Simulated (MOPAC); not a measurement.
**PM6-D3H4X run of CH4AlF2N (SMILES N[CH2][Al]([F])[F])**

What is the vertical electron affinity of CH4AlF2N at PM6-D3H4X? 

The calculation is run with MOPAC 23.2.5.

7 further runs of the same task are left out: 2 that didn't finish, 5 set aside as unsound or not needed.

## (1) The molecule

CH4AlF2N has 9 atoms, charge 0, and is taken as a singlet. As SMILES, `N[CH2][Al]([F])[F]`. Geometry: a GFN2-xTB relaxation, a rough one for these elements and not checked as a minimum. This is one conformer, not always the lowest.

Bond lengths: N1–C2 1.447 Å, C2–Al3 2.036 Å, Al3–F4 1.656 Å, Al3–F5 1.652 Å, N1–H6 1.013 Å, N1–H7 1.013 Å, C2–H8 1.095 Å, C2–H9 1.095 Å. Some angles: N1–C2–Al3 113.5°, C2–Al3–F4 115.0°, C2–Al3–F5 126.6°, F4–Al3–F5 118.4°, N1–C2–H8 108.4°, N1–C2–H9 108.4°, Al3–C2–H8 110.4°, Al3–C2–H9 110.2°, C2–N1–H6 111.9°, C2–N1–H7 112.0°.

## (2) Energy and gradient at PM6-D3H4X

mol.xyz

```xyz
9

N     -1.253690    -0.205610     0.802210
C      0.189180    -0.109050     0.764260
Al     0.932230     0.232350    -1.100750
F     -0.205450     0.343310    -2.298750
F      2.524160     0.392040    -1.513180
H     -1.697580     0.654260     0.503050
H     -1.598500    -0.959000     0.218680
H      0.500990     0.685270     1.450190
H      0.608670    -1.033560     1.174290
```

calc.mop

```
PM6-D3H4X 1SCF GRADIENTS GEO-OK SHIFT=-20 ITRY=70 DISP SCFCRT=1D-12 AUX(PRECISION=6) THREADS=1
mol.xyz

N    0.000000  1    0.000000  1    0.000000  1     0   0   0
C    1.446595  1    0.000000  1    0.000000  1     1   0   0
Al   2.036404  1  113.525699  1    0.000000  1     2   1   0
F    1.655848  1  115.032864  1  359.737378  1     3   2   1
F    1.652223  1  126.611328  1  180.230492  1     3   2   1
H    1.012873  1  111.882524  1  298.171481  1     1   2   3
H    1.013409  1  111.955658  1   59.796574  1     1   2   3
H    1.094838  1  108.424742  1  123.048635  1     2   1   3
H    1.094904  1  108.418567  1  237.230579  1     2   1   3
```

Launch:

```bash
$ obabel mol.xyz -omopin -xk "PM6-D3H4X 1SCF GRADIENTS GEO-OK SHIFT=-20 ITRY=70 DISP SCFCRT=1D-12 AUX(PRECISION=6) THREADS=1" -O calc.mop
$ mopac calc.mop
```

calc.out:

```text
MOPAC v23.2.5
PM6-D3H4X CALCULATION RESULTS

 *  GEO-OK     - OVERRIDE INTERATOMIC DISTANCE AND OTHER SAFETY CHECKS
 *  PM6-D3H4   - CORRECT DISPERSION AND HYDROGEN BOND TERMS USING THE D3H4 METHOD
 *  1SCF       - DO 1 SCF AND THEN STOP
 *  THREADS=1  - MULTI-THREADING NOT USED
 *  SCFCRT     - DEFAULT SCF CRITERION REPLACED BY   0.100E-11
 *  SHIFT      - A DAMPING FACTOR OF  -20.00 DEFINED
 *  ITRY=      - DO A MAXIMUM OF    70 ITERATIONS FOR SCF
 *  AUX        - OUTPUT AUXILIARY INFORMATION
 *  GRADIENTS  - ALL GRADIENTS TO BE PRINTED
 *  DISP       - PRINT DISPERSION AND HYDROGEN BOND ENERGIES
PM6-D3H4X 1SCF GRADIENTS GEO-OK SHIFT=-20 ITRY=70 DISP SCFCRT=1D-12 AUX(PRECISION=6) THREADS=1
 mol.xyz

  ATOM    CHEMICAL      BOND LENGTH      BOND ANGLE     TWIST ANGLE
 NUMBER    SYMBOL       (ANGSTROMS)      (DEGREES)       (DEGREES)
   (I)                     NA:I           NB:NA:I       NC:NB:NA:I       NA    NB    NC
     1       N          0.00000000  *    0.0000000  *    0.0000000  *     0     0     0
     2       C          1.44659500  *    0.0000000  *    0.0000000  *     1     0     0
     3      Al          2.03640400  *  113.5256990  *    0.0000000  *     2     1     0
     4       F          1.65584800  *  115.0328640  *   -0.2626220  *     3     2     1
     5       F          1.65222300  *  126.6113280  * -179.7695080  *     3     2     1
     6       H          1.01287300  *  111.8825240  *  -61.8285190  *     1     2     3
     7       H          1.01340900  *  111.9556580  *   59.7965740  *     1     2     3
     8       H          1.09483800  *  108.4247420  *  123.0486350  *     2     1     3
     9       H          1.09490400  *  108.4185670  * -122.7694210  *     2     1     3

          CARTESIAN COORDINATES

    NO.       ATOM           X           Y           Z

     1         N          0.0000      0.0000      0.0000
     2         C          1.4466      0.0000      0.0000
     3        Al          2.2594      1.8671      0.0000
     4         F          1.1635      3.1084     -0.0069
     5         F          3.8688      2.2412     -0.0053
     6         H         -0.3775      0.4437      0.8286
     7         H         -0.3789      0.4728     -0.8123
     8         H          1.7926     -0.5665      0.8707
     9         H          1.7925     -0.5623     -0.8735

           Empirical Formula: C H4 N Al F2  =     9 atoms

      MOLECULAR POINT GROUP   :   Cs

      RHF CALCULATION, NO. OF DOUBLY OCCUPIED LEVELS = 15

  SCF CRITERION =    0.1000E-11

 -------------------------------------------------------------------------------
 PM6-D3H4X 1SCF GRADIENTS GEO-OK SHIFT=-20 ITRY=70 DISP SCFCRT=1D-12 AUX(PRECISION=6) THREADS=1
 mol.xyz

     1SCF WAS SPECIFIED, SO BFGS WAS NOT USED
     SCF FIELD WAS ACHIEVED

                              PM6-D3H4X CALCULATION

          FINAL HEAT OF FORMATION =       -188.39022 KCAL/MOL =    -788.22466 KJ/MOL

          TOTAL ENERGY            =     -31231.68203 KCAL/MOL = ELECTRONIC ENERGY + CORE-CORE REPULSION
          ENERGY OF ATOMS         =      31038.37709 KCAL/MOL
                              SUM =       -193.30494 KCAL/MOL
          DISPERSION ENERGY       =         -0.58941 KCAL/MOL
          H - H CORRECTION ENERGY =          5.50413 KCAL/MOL
                              SUM =       -188.39022 KCAL/MOL = FINAL HEAT OF FORMATION

          TOTAL ENERGY            =      -1354.33392 EV
          ELECTRONIC ENERGY       =      -3246.36281 EV
          CORE-CORE REPULSION     =       1892.02889 EV
          COSMO AREA              =        119.93 SQUARE ANGSTROMS
          COSMO VOLUME            =        109.07 CUBIC ANGSTROMS

          GRADIENT NORM           =         77.21382          =       25.73794 PER ATOM
          IONIZATION POTENTIAL    =          8.946785 EV
          HOMO LUMO ENERGIES (EV) =         -8.947  1.069
          NO. OF FILLED LEVELS    =         15
          MOLECULAR WEIGHT        =         95.0276         POINT GROUP:  Cs

          MOLECULAR DIMENSIONS (Angstroms)

            Atom       Atom       Distance
            H     6    F     5     4.68583
            F     4    H     9     3.76204
            H     8    H     7     2.35098

          SCF CALCULATIONS        =          1

          WALL-CLOCK TIME         =      0.039 SECONDS
          COMPUTATION TIME        =      0.033 SECONDS

          LARGEST ATOMIC GRADIENTS

          Atom     Label                     Cartesian Gradients           Cartesian Coordinates       |Gradient|
                                           X          Y          Z        X          Y          Z

             3      Al                  51.458     -5.510      0.000    2.25945    1.86714    0.00000     51.752
             2       C                 -32.201      0.000      0.000    1.44659    0.00000    0.00000     32.201
             5       F                  25.864      0.811      0.167    3.86876    2.24122   -0.00534     25.877
             4       F                  21.322     -4.860     -0.178    1.16353    3.10841   -0.00688     21.870
             8       H                 -16.106     -5.082      9.524    1.79263   -0.56646    0.87066     19.389
             9       H                 -16.177     -4.804     -9.510    1.79254   -0.56227   -0.87349     19.370
             6       H                 -12.642      0.862      4.108   -0.37750    0.44374    0.82855     13.321
             7       H                 -12.287      0.839     -4.310   -0.37890    0.47284   -0.81231     13.048

       FINAL  POINT  AND  DERIVATIVES

   PARAMETER     ATOM    TYPE            VALUE        GRADIENT
      1          1  N    CARTESIAN X     0.000000     -0.000000  KCAL/ANGSTROM
      2          1  N    CARTESIAN Y     0.000000     -0.000000  KCAL/ANGSTROM
      3          1  N    CARTESIAN Z     0.000000      0.000000  KCAL/ANGSTROM
      4          2  C    BOND            1.446595    -32.201342  KCAL/ANGSTROM
      5          2  C    ANGLE           0.000000      0.000000  KCAL/RADIAN
      6          2  C    DIHEDRAL        0.000000      0.000000  KCAL/RADIAN
      7          3 Al    BOND            2.036404     51.458268  KCAL/ANGSTROM
      8          3 Al    ANGLE         113.525699     -5.509795  KCAL/RADIAN
      9          3 Al    DIHEDRAL        0.000000      0.000000  KCAL/RADIAN
     10          4  F    BOND            1.655848     21.322362  KCAL/ANGSTROM
     11          4  F    ANGLE         115.032864     -4.860029  KCAL/RADIAN
     12          4  F    DIHEDRAL      359.737378     -0.177617  KCAL/RADIAN
     13          5  F    BOND            1.652223     25.863737  KCAL/ANGSTROM
     14          5  F    ANGLE         126.611328      0.811409  KCAL/RADIAN
     15          5  F    DIHEDRAL      180.230492      0.166748  KCAL/RADIAN
     16          6  H    BOND            1.012873    -12.642020  KCAL/ANGSTROM
     17          6  H    ANGLE         111.882524      0.861835  KCAL/RADIAN
     18          6  H    DIHEDRAL      298.171481      4.108486  KCAL/RADIAN
     19          7  H    BOND            1.013409    -12.287101  KCAL/ANGSTROM
     20          7  H    ANGLE         111.955658      0.838518  KCAL/RADIAN
     21          7  H    DIHEDRAL       59.796574     -4.310411  KCAL/RADIAN
     22          8  H    BOND            1.094838    -16.105736  KCAL/ANGSTROM
     23          8  H    ANGLE         108.424742     -5.082127  KCAL/RADIAN
     24          8  H    DIHEDRAL      123.048635      9.523855  KCAL/RADIAN
     25          9  H    BOND            1.094904    -16.176539  KCAL/ANGSTROM
     26          9  H    ANGLE         108.418567     -4.803746  KCAL/RADIAN
     27          9  H    DIHEDRAL      237.230579     -9.510022  KCAL/RADIAN

  ATOM    CHEMICAL      BOND LENGTH      BOND ANGLE     TWIST ANGLE
 NUMBER    SYMBOL       (ANGSTROMS)      (DEGREES)       (DEGREES)
   (I)                     NA:I           NB:NA:I       NC:NB:NA:I       NA    NB    NC
     1       N          0.00000000  *    0.0000000  *    0.0000000  *     0     0     0
     2       C          1.44659500  *    0.0000000  *    0.0000000  *     1     0     0
     3      Al          2.03640400  *  113.5256990  *    0.0000000  *     2     1     0
     4       F          1.65584800  *  115.0328640  *   -0.2626220  *     3     2     1
     5       F          1.65222300  *  126.6113280  * -179.7695080  *     3     2     1
     6       H          1.01287300  *  111.8825240  *  -61.8285190  *     1     2     3
     7       H          1.01340900  *  111.9556580  *   59.7965740  *     1     2     3
     8       H          1.09483800  *  108.4247420  *  123.0486350  *     2     1     3
     9       H          1.09490400  *  108.4185670  * -122.7694210  *     2     1     3

                             CARTESIAN COORDINATES

   1    N        0.000000000     0.000000000     0.000000000
   2    C        1.446595000     0.000000000     0.000000000
   3   Al        2.259446753     1.867140401     0.000000000
   4    F        1.163531281     3.108411760    -0.006876808
   5    F        3.868756285     2.241219548    -0.005335237
   6    H       -0.377502591     0.443735968     0.828554101
   7    H       -0.378902397     0.472842042    -0.812312242
   8    H        1.792628141    -0.566464636     0.870660168
   9    H        1.792537045    -0.562269098    -0.873494323

           Empirical Formula: C H4 N Al F2  =     9 atoms

      MOLECULAR POINT GROUP   :   Cs

                  EIGENVALUES
 -39.43637 -38.78375 -31.19392 -23.07374 -17.42456 -16.01305 -15.44775 -15.27059
 -15.07561 -14.86113 -14.77519 -14.30370 -13.09185 -12.89214  -8.94678   1.06906
   1.26594   3.33755   4.17980   4.56174   5.40909   5.82363   6.56673   6.96451
  89.41262  89.52854  89.71997  91.37219  91.48941

              NET ATOMIC CHARGES AND DIPOLE CONTRIBUTIONS

  ATOM NO.   TYPE          CHARGE      No. of ELECS.   s-Pop       p-Pop       d-Pop
    1          N          -0.458839        5.4588     1.57263     3.88621
    2          C          -0.436037        4.4360     1.12809     3.30795
    3         Al           1.009209        1.9908     0.85622     1.06733     0.06725
    4          F          -0.433440        7.4334     1.96651     5.46693
    5          F          -0.415177        7.4152     1.96637     5.44881
    6          H           0.202443        0.7976     0.79756
    7          H           0.202917        0.7971     0.79708
    8          H           0.164231        0.8358     0.83577
    9          H           0.164693        0.8353     0.83531
 DIPOLE           X         Y         Z       TOTAL
 POINT-CHG.    -0.119    -1.889     0.035     1.893
 HYBRID         0.182     1.224     0.023     1.238
 SUM            0.063    -0.665     0.057     0.670

          ATOMIC ORBITAL ELECTRON POPULATIONS

     Atom    s        px        py        pz      x^2-y^2     xz        z^2       yz        xy
    1  N   1.57263   1.08931   1.62881   1.16809
    2  C   1.12809   0.94591   1.18565   1.17639
    3 Al   0.85622   0.45203   0.50827   0.10703   0.02088   0.00802   0.00911   0.00719   0.02204
    4  F   1.96651   1.77610   1.74033   1.95049
    5  F   1.96637   1.55030   1.94869   1.94983
    6  H   0.79756
    7  H   0.79708
    8  H   0.83577
    9  H   0.83531

 *                    *
 * JOB ENDED NORMALLY *
 *                    *

 TOTAL JOB TIME:             0.05 SECONDS

 == MOPAC DONE ==
```

Wall time 0.08 s (1 thread of Intel Xeon Platinum 8375C at 2.90GHz (Ice Lake), shared host).

(Continued in part 2 of 2.)
